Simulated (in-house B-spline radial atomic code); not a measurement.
# Mt²⁺: excited configurations

Aim: the energies of several excited configurations of Mt²⁺ above a reference configuration, each from its own self-consistent run.

Method: Dirac-Hartree-Fock, average of configuration, Fermi nucleus, basis-set limit. Code: in-house B-spline radial atomic code version 1.

## 1. Starting point

* element: meitnerium (Z = 109)
* charge: +2
* electrons: 107
* configuration: [Rn] 5f14 6d5 7s2
* Hamiltonian: Dirac-Coulomb
* nucleus: Fermi, rms radius 6.020 fm

Outer shells as boxes (Hund's rule):

[Rn] 5f14 6d5 7s2
```
[Rn] core
5f [↑↓][↑↓][↑↓][↑↓][↑↓][↑↓][↑↓]
6d [↑ ][↑ ][↑ ][↑ ][↑ ]
7s [↑↓]
```

The boxes draw the filling by Hund's rule, which heavy ions in jj coupling don't follow; these runs average over all states of the configuration.

The configuration is taken from the isoelectronic series, and need not be the lowest at this charge.

Input settings:

```ini
Z = 109
electrons = 107.0
configuration = [Rn] 5f14 6d5 7s2
hamiltonian = dirac
method = hf
spin_polarised = False
nucleus = fermi
rms_radius = 6.019619753085271
mass_number = 277
atomic_mass = 277.153525
speed_of_light = 137.035999084
```

This reference run was done before. Its total energy is -43924.648441 hartree, and its levels are (the highest eight at most):

| orbital | occupation | energy (eV) | <r> (bohr) |
| --- | --- | --- | --- |
| 6s1/2 | 2 | -151.39 | 1.009 |
| 6p1/2 | 2 | -112.46 | 1.085 |
| 5f5/2 | 6 | -88.378 | 0.7632 |
| 5f7/2 | 8 | -83.237 | 0.7819 |
| 6p3/2 | 4 | -75.926 | 1.318 |
| 6d3/2 | 2 | -32.546 | 1.717 |
| 6d5/2 | 3 | -30.205 | 1.820 |
| 7s1/2 | 2 | -28.263 | 2.443 |

## 2. [Xe] 4f14 5d10 5f14 6s2 6p5 6d5 6f1 7s2

The settings differ from step 1 so:

```diff
@@ -2,3 +2,3 @@
 electrons = 107.0
-configuration = [Rn] 5f14 6d5 7s2
+configuration = [Xe] 4f14 5d10 5f14 6s2 6p5 6d5 6f1 7s2
 hamiltonian = dirac
```

Results of the run (chosen fields of its result record, rounded):

```text
{
  "status": "converged",
  "scf [iteration, energy, orbital gradient]": [
    [1, -43913.4279167, 3.63],
    [2, -43921.1493155, 0.307],
    [3, -43921.7160556, 0.114],
    [4, -43921.7832139, 0.0449],
    [5, -43921.792357, 0.01],
    [6, -43921.79315, 0.00112],
    [7, -43921.7931621, 0.000121],
    [8, -43921.7931626, 6.68e-05],
    [9, -43921.7931627, 8.65e-06],
    [10, -43921.7931627, 8.06e-07]
  ],
  "energy [hartree]": {"total": -43921.7931627, "kinetic": 60790.0641716, "nuclear": -119773.736937, "coulomb": 15699.6148527, "exact_exchange": -637.73525027},
  "breit [hartree]": {"gaunt": 79.63023, "retardation": -8.129384, "frequency_dependence": -2.256664},
  "qed [hartree]": {"self_energy": 74.95992, "uehling": -25.34334, "wichmann_kroll": 1.575749},
  "recoil [hartree]": 0.04351213,
  "total_with_corrections [hartree]": -43801.3131488,
  "orbitals [hartree, bohr; first row names the columns]": [
    ["name", "occ", "eps", "<r>"],
    ["1s1/2", 2.0, -6572.2619, 0.010342],
    ["2s1/2", 2.0, -1326.8166, 0.042439],
    ["2p1/2", 2.0, -1288.2343, 0.033253],
    ["2p3/2", 4.0, -946.37367, 0.046069],
    ["3s1/2", 2.0, -357.30585, 0.11201],
    ["3p1/2", 2.0, -339.12798, 0.10394],
    ["3p3/2", 4.0, -256.39847, 0.12671],
    ["3d3/2", 4.0, -228.54157, 0.10831],
    ["3d5/2", 6.0, -213.99932, 0.1146],
    ["4s1/2", 2.0, -103.14447, 0.24068],
    ["4p1/2", 2.0, -94.383367, 0.23664],
    ["4p3/2", 4.0, -70.857792, 0.27771],
    ["4d3/2", 4.0, -57.276899, 0.26971],
    ["4d5/2", 6.0, -53.346572, 0.28099],
    ["5s1/2", 2.0, -27.518668, 0.48246],
    ["5p1/2", 2.0, -23.620525, 0.49287],
    ["5p3/2", 4.0, -17.116726, 0.57446],
    ["4f5/2", 6.0, -35.515433, 0.2609],
    ["4f7/2", 8.0, -34.386832, 0.26617],
    ["5d3/2", 4.0, -11.379437, 0.61248],
    ["5d5/2", 6.0, -10.421621, 0.63822],
    ["5f5/2", 6.0, -3.6260219, 0.75922],
    ["5f7/2", 8.0, -3.4382646, 0.77724],
    ["6s1/2", 2.0, -5.8699495, 1.0028],
    ["6p1/2", 1.6667, -4.4678888, 1.0767],
    ["6p3/2", 3.3333, -3.1088443, 1.299],
    ["6d3/2", 2.0, -1.4537315, 1.649],
    ["6d5/2", 3.0, -1.3530656, 1.7391],
    ["6f5/2", 0.42857, -0.30058139, 5.2099],
    ["6f7/2", 0.57143, -0.30091043, 5.2048],
    ["7s1/2", 2.0, -1.2183637, 2.3223]
  ],
  "sum_r [bohr^k]": {"-1": 1099.513, "1": 58.73872, "2": 89.68426},
  "energy_minus_base [hartree]": 2.85527795,
  "energy_minus_base_with_corrections [hartree]": 2.84548899
}
```

It took 1.8 s on 1 thread, shared host.

energy_minus_base is the energy less that of the reference run.

## 3. Configuration [Xe] 4f14 5d9 5f14 6s2 6p6 6d5 7s2 11p1

The settings differ from step 2 so:

```diff
@@ -2,3 +2,3 @@
 electrons = 107.0
-configuration = [Xe] 4f14 5d10 5f14 6s2 6p5 6d5 6f1 7s2
+configuration = [Xe] 4f14 5d9 5f14 6s2 6p6 6d5 7s2 11p1
 hamiltonian = dirac
```

Result record:

```text
{
  "status": "converged",
  "scf [iteration, energy, orbital gradient]": [
    [1, -43906.0480985, 3.61],
    [2, -43914.1000157, 0.301],
    [3, -43914.5454565, 0.119],
    [4, -43914.6040438, 0.0476],
    [5, -43914.6123368, 0.0107],
    [6, -43914.6130599, 0.000827],
    [7, -43914.6130664, 0.000143],
    [8, -43914.6130668, 5.88e-05],
    [9, -43914.6130669, 1.45e-06],
    [10, -43914.6130669, 2.26e-07]
  ],
  "energy [hartree]": {"total": -43914.6130669, "kinetic": 60785.605821, "nuclear": -119716.465617, "coulomb": 15652.5524907, "exact_exchange": -636.305761108},
  "breit [hartree]": {"gaunt": 79.6277, "retardation": -8.128539, "frequency_dependence": -2.257604},
  "qed [hartree]": {"self_energy": 74.96616, "uehling": -25.34522, "wichmann_kroll": 1.575877},
  "recoil [hartree]": 0.04352431,
  "total_with_corrections [hartree]": -43794.1311796,
  "orbitals [hartree, bohr; first row names the columns]": [
    ["name", "occ", "eps", "<r>"],
    ["1s1/2", 2.0, -6572.8116, 0.010342],
    ["2s1/2", 2.0, -1327.3866, 0.042439],
    ["2p1/2", 2.0, -1288.8041, 0.033253],
    ["2p3/2", 4.0, -946.94248, 0.046069],
    ["3s1/2", 2.0, -357.84472, 0.11201],
    ["3p1/2", 2.0, -339.67095, 0.10394],
    ["3p3/2", 4.0, -256.93333, 0.1267],
    ["3d3/2", 4.0, -229.08006, 0.10831],
    ["3d5/2", 6.0, -214.53568, 0.1146],
    ["4s1/2", 2.0, -103.65426, 0.24066],
    ["4p1/2", 2.0, -94.892683, 0.23661],
    ["4p3/2", 4.0, -71.362516, 0.27764],
    ["4d3/2", 4.0, -57.773937, 0.26991],
    ["4d5/2", 6.0, -53.842045, 0.28122],
    ["5s1/2", 2.0, -27.948096, 0.4815],
    ["5p1/2", 2.0, -24.029179, 0.49136],
    ["5p3/2", 4.0, -17.48415, 0.57208],
    ["4f5/2", 6.0, -36.020249, 0.26077],
    ["4f7/2", 8.0, -34.891059, 0.26603],
    ["5d3/2", 3.6, -11.77788, 0.60944],
    ["5d5/2", 5.4, -10.810705, 0.63449],
    ["5f5/2", 6.0, -3.9505249, 0.75032],
    ["5f7/2", 8.0, -3.7553568, 0.76751],
    ["6s1/2", 2.0, -6.188159, 0.99701],
    ["6p1/2", 2.0, -4.7296772, 1.0677],
    ["6p3/2", 4.0, -3.3242847, 1.2865],
    ["6d3/2", 2.0, -1.6492591, 1.6183],
    ["6d5/2", 3.0, -1.545811, 1.7062],
    ["7s1/2", 2.0, -1.3829964, 2.292],
    ["11p1/2", 0.33333, -0.10504137, 21.212],
    ["11p3/2", 0.66667, -0.098801237, 22.564]
  ],
  "sum_r [bohr^k]": {"-1": 1098.988, "1": 75.76477, "2": 603.4652},
  "energy_minus_base [hartree]": 10.0353738,
  "energy_minus_base_with_corrections [hartree]": 10.0274581
}
```

Wall time 3.4 s (1 thread, shared host).

## 4. Configuration [Rn] 5f14 6d5 6f1 7s1

The settings differ from step 3 so:

```diff
@@ -2,3 +2,3 @@
 electrons = 107.0
-configuration = [Xe] 4f14 5d9 5f14 6s2 6p6 6d5 7s2 11p1
+configuration = [Rn] 5f14 6d5 6f1 7s1
 hamiltonian = dirac
```

Result record:

```text
{
  "status": "converged",
  "scf [iteration, energy, orbital gradient]": [
    [1, -43916.0560191, 3.62],
    [2, -43923.3101677, 0.318],
    [3, -43923.8535961, 0.113],
    [4, -43923.9105458, 0.0446],
    [5, -43923.9180876, 0.00973],
    [6, -43923.9187895, 0.0011],
    [7, -43923.9188001, 8.36e-05],
    [8, -43923.9188002, 3.9e-05],
    [9, -43923.9188002, 4.77e-06],
    [10, -43923.9188002, 8.43e-08]
  ],
  "energy [hartree]": {"total": -43923.9188002, "kinetic": 60792.7276937, "nuclear": -119799.605357, "coulomb": 15721.4128242, "exact_exchange": -638.453961003},
  "breit [hartree]": {"gaunt": 79.63937, "retardation": -8.130638, "frequency_dependence": -2.257386},
  "qed [hartree]": {"self_energy": 74.95771, "uehling": -25.34208, "wichmann_kroll": 1.575692},
  "recoil [hartree]": 0.04350537,
  "total_with_corrections [hartree]": -43803.4326336,
  "orbitals [hartree, bohr; first row names the columns]": [
    ["name", "occ", "eps", "<r>"],
    ["1s1/2", 2.0, -6572.0197, 0.010342],
    ["2s1/2", 2.0, -1326.5891, 0.042439],
    ["2p1/2", 2.0, -1288.0064, 0.033253],
    ["2p3/2", 4.0, -946.14912, 0.04607],
    ["3s1/2", 2.0, -357.08863, 0.11201],
    ["3p1/2", 2.0, -338.91258, 0.10394],
    ["3p3/2", 4.0, -256.18328, 0.12671],
    ["3d3/2", 4.0, -228.32465, 0.10831],
    ["3d5/2", 6.0, -213.78262, 0.1146],
    ["4s1/2", 2.0, -102.9297, 0.24068],
    ["4p1/2", 2.0, -94.171296, 0.23663],
    ["4p3/2", 4.0, -70.645178, 0.2777],
    ["4d3/2", 4.0, -57.062674, 0.26971],
    ["4d5/2", 6.0, -53.132118, 0.281],
    ["5s1/2", 2.0, -27.307658, 0.48248],
    ["5p1/2", 2.0, -23.4135, 0.49251],
    ["5p3/2", 4.0, -16.908346, 0.57387],
    ["4f5/2", 6.0, -35.300845, 0.26091],
    ["4f7/2", 8.0, -34.172026, 0.26617],
    ["5d3/2", 4.0, -11.170545, 0.61312],
    ["5d5/2", 6.0, -10.210976, 0.63886],
    ["6s1/2", 2.0, -5.7341902, 1.0108],
    ["6p1/2", 2.0, -4.3085516, 1.0835],
    ["6p3/2", 4.0, -2.9608875, 1.3106],
    ["5f5/2", 6.0, -3.4257017, 0.76296],
    ["5f7/2", 8.0, -3.2367728, 0.78155],
    ["6d3/2", 2.0, -1.356923, 1.6858],
    ["6d5/2", 3.0, -1.266559, 1.7809],
    ["6f5/2", 0.42857, -0.29544954, 5.406],
    ["6f7/2", 0.57143, -0.29593404, 5.3934],
    ["7s1/2", 1.0, -1.1854893, 2.3694]
  ],
  "sum_r [bohr^k]": {"-1": 1099.751, "1": 58.21585, "2": 88.88801},
  "energy_minus_base [hartree]": 0.729640441,
  "energy_minus_base_with_corrections [hartree]": 0.726004205
}
```

Wall time 1.8 s (1 thread, shared host).

## 5. Run with [Rn] 5f13 6d5 7s2 8p1

The settings differ from step 4 so:

```diff
@@ -2,3 +2,3 @@
 electrons = 107.0
-configuration = [Rn] 5f14 6d5 6f1 7s1
+configuration = [Rn] 5f13 6d5 7s2 8p1
 hamiltonian = dirac
```

Result record:

```text
{
  "status": "converged",
  "scf [iteration, energy, orbital gradient]": [
    [1, -43913.5274877, 3.62],
    [2, -43921.5419357, 0.292],
    [3, -43921.9966232, 0.114],
    [4, -43922.0556063, 0.0454],
    [5, -43922.0637734, 0.0103],
    [6, -43922.0645032, 0.000955],
    [7, -43922.0645098, 9.73e-05],
    [8, -43922.06451, 4.97e-05],
    [9, -43922.06451, 1.56e-06],
    [10, -43922.06451, 2.55e-07]
  ],
  "energy [hartree]": {"total": -43922.06451, "kinetic": 60793.64687, "nuclear": -119755.224648, "coulomb": 15676.7820832, "exact_exchange": -637.268814809},
  "breit [hartree]": {"gaunt": 79.65105, "retardation": -8.132322, "frequency_dependence": -2.257748},
  "qed [hartree]": {"self_energy": 74.96555, "uehling": -25.34456, "wichmann_kroll": 1.575837},
  "recoil [hartree]": 0.04351001,
  "total_with_corrections [hartree]": -43801.5631955,
  "orbitals [hartree, bohr; first row names the columns]": [
    ["name", "occ", "eps", "<r>"],
    ["1s1/2", 2.0, -6572.4497, 0.010342],
    ["2s1/2", 2.0, -1327.0464, 0.04244],
    ["2p1/2", 2.0, -1288.4563, 0.033253],
    ["2p3/2", 4.0, -946.60828, 0.04607],
    ["3s1/2", 2.0, -357.57218, 0.11201],
    ["3p1/2", 2.0, -339.39264, 0.10394],
    ["3p3/2", 4.0, -256.66537, 0.12671],
    ["3d3/2", 4.0, -228.80333, 0.10831],
    ["3d5/2", 6.0, -214.2628, 0.1146],
    ["4s1/2", 2.0, -103.40731, 0.24066],
    ["4p1/2", 2.0, -94.646999, 0.23661],
    ["4p3/2", 4.0, -71.117144, 0.27767],
    ["4d3/2", 4.0, -57.533972, 0.26968],
    ["4d5/2", 6.0, -53.602773, 0.28095],
    ["5s1/2", 2.0, -27.75993, 0.48196],
    ["5p1/2", 2.0, -23.85676, 0.49191],
    ["5p3/2", 4.0, -17.330907, 0.57271],
    ["4f5/2", 6.0, -35.770217, 0.26109],
    ["4f7/2", 8.0, -34.641375, 0.26636],
    ["5d3/2", 4.0, -11.567759, 0.61099],
    ["5d5/2", 6.0, -10.602172, 0.63631],
    ["6s1/2", 2.0, -6.0483563, 0.99875],
    ["6p1/2", 2.0, -4.5928172, 1.0698],
    ["6p3/2", 4.0, -3.1954466, 1.2895],
    ["5f5/2", 5.5714, -3.8046838, 0.75236],
    ["5f7/2", 7.4286, -3.6122379, 0.76969],
    ["6d3/2", 2.0, -1.5279261, 1.6239],
    ["6d5/2", 3.0, -1.4255611, 1.7123],
    ["7s1/2", 2.0, -1.2691622, 2.2992],
    ["8p1/2", 0.33333, -0.3700395, 5.9951],
    ["8p3/2", 0.66667, -0.32910135, 6.738]
  ],
  "sum_r [bohr^k]": {"-1": 1099.344, "1": 60.12128, "2": 105.3681},
  "energy_minus_base [hartree]": 2.58393066,
  "energy_minus_base_with_corrections [hartree]": 2.5954423
}
```

Wall time 1.8 s (1 thread, shared host).

## 6. Configuration [Xe] 4f14 5d9 5f14 6s2 6p6 6d5 7s2 10f1

The settings differ from step 5 so:

```diff
@@ -2,3 +2,3 @@
 electrons = 107.0
-configuration = [Rn] 5f13 6d5 7s2 8p1
+configuration = [Xe] 4f14 5d9 5f14 6s2 6p6 6d5 7s2 10f1
 hamiltonian = dirac
```

Result record:

```text
{
  "status": "converged",
  "scf [iteration, energy, orbital gradient]": [
    [1, -43906.0171091, 3.61],
    [2, -43914.0748947, 0.301],
    [3, -43914.5184432, 0.119],
    [4, -43914.5769606, 0.0476],
    [5, -43914.5852795, 0.0107],
    [6, -43914.5860082, 0.000826],
    [7, -43914.5860149, 0.000151],
    [8, -43914.5860154, 6.24e-05],
    [9, -43914.5860154, 1.36e-06],
    [10, -43914.5860154, 2.24e-07]
  ],
  "energy [hartree]": {"total": -43914.5860155, "kinetic": 60785.568084, "nuclear": -119715.482127, "coulomb": 15651.6330808, "exact_exchange": -636.30505367},
  "breit [hartree]": {"gaunt": 79.62762, "retardation": -8.128528, "frequency_dependence": -2.257599},
  "qed [hartree]": {"self_energy": 74.96614, "uehling": -25.34522, "wichmann_kroll": 1.575877},
  "recoil [hartree]": 0.04352427,
  "total_with_corrections [hartree]": -43794.1042051,
  "orbitals [hartree, bohr; first row names the columns]": [
    ["name", "occ", "eps", "<r>"],
    ["1s1/2", 2.0, -6572.8205, 0.010342],
    ["2s1/2", 2.0, -1327.3955, 0.042439],
    ["2p1/2", 2.0, -1288.8129, 0.033253],
    ["2p3/2", 4.0, -946.95129, 0.046069],
    ["3s1/2", 2.0, -357.85343, 0.11201],
    ["3p1/2", 2.0, -339.67968, 0.10394],
    ["3p3/2", 4.0, -256.94204, 0.1267],
    ["3d3/2", 4.0, -229.08879, 0.10831],
    ["3d5/2", 6.0, -214.54441, 0.1146],
    ["4s1/2", 2.0, -103.66295, 0.24066],
    ["4p1/2", 2.0, -94.901374, 0.23661],
    ["4p3/2", 4.0, -71.371204, 0.27764],
    ["4d3/2", 4.0, -57.782638, 0.26991],
    ["4d5/2", 6.0, -53.850745, 0.28122],
    ["5s1/2", 2.0, -27.956753, 0.4815],
    ["5p1/2", 2.0, -24.037842, 0.49136],
    ["5p3/2", 4.0, -17.492809, 0.57208],
    ["4f5/2", 6.0, -36.028955, 0.26077],
    ["4f7/2", 8.0, -34.899766, 0.26603],
    ["5d3/2", 3.6, -11.78656, 0.60944],
    ["5d5/2", 5.4, -10.819384, 0.63449],
    ["5f5/2", 6.0, -3.9591869, 0.75031],
    ["5f7/2", 8.0, -3.7640173, 0.76749],
    ["6s1/2", 2.0, -6.1966162, 0.99701],
    ["6p1/2", 2.0, -4.7381372, 1.0677],
    ["6p3/2", 4.0, -3.3326835, 1.2865],
    ["6d3/2", 2.0, -1.6577105, 1.6184],
    ["6d5/2", 3.0, -1.5542747, 1.7063],
    ["7s1/2", 2.0, -1.3911769, 2.2926],
    ["10f5/2", 0.42857, -0.073838057, 28.372],
    ["10f7/2", 0.57143, -0.073827477, 28.385]
  ],
  "sum_r [bohr^k]": {"-1": 1098.979, "1": 82.03253, "2": 968.8226},
  "energy_minus_base [hartree]": 10.0624252,
  "energy_minus_base_with_corrections [hartree]": 10.0544327
}
```

Wall time 3.6 s (1 thread, shared host).

## 7. [Rn] 5f14 6d4 7s2 10p1

The settings differ from step 6 so:

```diff
@@ -2,3 +2,3 @@
 electrons = 107.0
-configuration = [Xe] 4f14 5d9 5f14 6s2 6p6 6d5 7s2 10f1
+configuration = [Rn] 5f14 6d4 7s2 10p1
 hamiltonian = dirac
```

Result record:

```text
{
  "status": "converged",
  "scf [iteration, energy, orbital gradient]": [
    [1, -43915.8310829, 3.62],
    [2, -43923.1816154, 0.318],
    [3, -43923.6266575, 0.112],
    [4, -43923.6725718, 0.0446],
    [5, -43923.6790848, 0.0095],
    [6, -43923.6796403, 0.000919],
    [7, -43923.6796456, 3.89e-05],
    [8, -43923.6796457, 1.22e-05],
    [9, -43923.6796457, 3.58e-06],
    [10, -43923.6796457, 4.07e-07]
  ],
  "energy [hartree]": {"total": -43923.6796457, "kinetic": 60793.8117802, "nuclear": -119777.039722, "coulomb": 15698.0243108, "exact_exchange": -638.476014727},
  "breit [hartree]": {"gaunt": 79.64135, "retardation": -8.130782, "frequency_dependence": -2.257319},
  "qed [hartree]": {"self_energy": 74.96238, "uehling": -25.34381, "wichmann_kroll": 1.57579},
  "recoil [hartree]": 0.04350516,
  "total_with_corrections [hartree]": -43803.1885323,
  "orbitals [hartree, bohr; first row names the columns]": [
    ["name", "occ", "eps", "<r>"],
    ["1s1/2", 2.0, -6572.2413, 0.010342],
    ["2s1/2", 2.0, -1326.8177, 0.042439],
    ["2p1/2", 2.0, -1288.233, 0.033253],
    ["2p3/2", 4.0, -946.37685, 0.04607],
    ["3s1/2", 2.0, -357.31638, 0.11201],
    ["3p1/2", 2.0, -339.13937, 0.10394],
    ["3p3/2", 4.0, -256.40965, 0.12671],
    ["3d3/2", 4.0, -228.55102, 0.10831],
    ["3d5/2", 6.0, -214.00893, 0.1146],
    ["4s1/2", 2.0, -103.15654, 0.24068],
    ["4p1/2", 2.0, -94.396479, 0.23663],
    ["4p3/2", 4.0, -70.870587, 0.2777],
    ["4d3/2", 4.0, -57.286974, 0.26972],
    ["4d5/2", 6.0, -53.356529, 0.281],
    ["5s1/2", 2.0, -27.534245, 0.48242],
    ["5p1/2", 2.0, -23.636904, 0.49253],
    ["5p3/2", 4.0, -17.133069, 0.57396],
    ["4f5/2", 6.0, -35.525712, 0.2609],
    ["4f7/2", 8.0, -34.396915, 0.26617],
    ["5d3/2", 4.0, -11.393899, 0.61321],
    ["5d5/2", 6.0, -10.434806, 0.63893],
    ["6s1/2", 2.0, -5.9605092, 1.0065],
    ["6p1/2", 2.0, -4.5183968, 1.08],
    ["6p3/2", 4.0, -3.1603714, 1.3066],
    ["5f5/2", 6.0, -3.6487572, 0.76179],
    ["5f7/2", 8.0, -3.4600451, 0.78026],
    ["6d3/2", 1.6, -1.5541026, 1.6628],
    ["6d5/2", 2.4, -1.4619397, 1.752],
    ["7s1/2", 2.0, -1.3307685, 2.3331],
    ["10p1/2", 0.33333, -0.14578058, 15.248],
    ["10p3/2", 0.66667, -0.13567369, 16.398]
  ],
  "sum_r [bohr^k]": {"-1": 1099.544, "1": 69.23158, "2": 343.4624},
  "energy_minus_base [hartree]": 0.968795025,
  "energy_minus_base_with_corrections [hartree]": 0.970105437
}
```

It took 1.7 s on 1 thread, shared host.

## 8. All configurations in order

| net move | configuration | energy above the reference (eV) | with Breit, QED, recoil (eV) | largest <r> (bohr) |
| --- | --- | --- | --- | --- |
| 7s → 6f | [Rn] 5f14 6d5 6f1 7s1 | 19.855 | 19.756 | 5.41 |
| 6d → 10p | [Rn] 5f14 6d4 7s2 10p1 | 26.362 | 26.398 | 16.4 |
| 5f → 8p | [Rn] 5f13 6d5 7s2 8p1 | 70.312 | 70.626 | 6.74 |
| 6p → 6f | [Xe] 4f14 5d10 5f14 6s2 6p5 6d5 6f1 7s2 | 77.696 | 77.430 | 5.21 |
| 5d → 11p | [Xe] 4f14 5d9 5f14 6s2 6p6 6d5 7s2 11p1 | 273.08 | 272.86 | 22.6 |
| 5d → 10f | [Xe] 4f14 5d9 5f14 6s2 6p6 6d5 7s2 10f1 | 273.81 | 273.60 | 28.4 |

Quantum defects of the promoted electron, δ = n − ζ/√(−2ε) with ζ = 3 and ε its orbital energy in hartree:

| promotion | δ |
| --- | --- |
| 6d → 10p | 4.311 |
| 5f → 8p | 4.377 |
| 5d → 11p | 4.321 |
| 5d → 10f | 2.193 |

**Reading.** At the bottom stands 7s → 6f (19.855 eV), at the top 5d → 10f (273.81 eV). Koopmans' estimate of the ionisation threshold is 28.263 eV; 4 configurations exceed it by over 2 % and could autoionise. Two partly filled shells share a symmetry and can mix in the average, which may lower the energy, for: 5d → 11p; 5d → 10f. These are averages over configurations, without correlation, not spectroscopic levels.
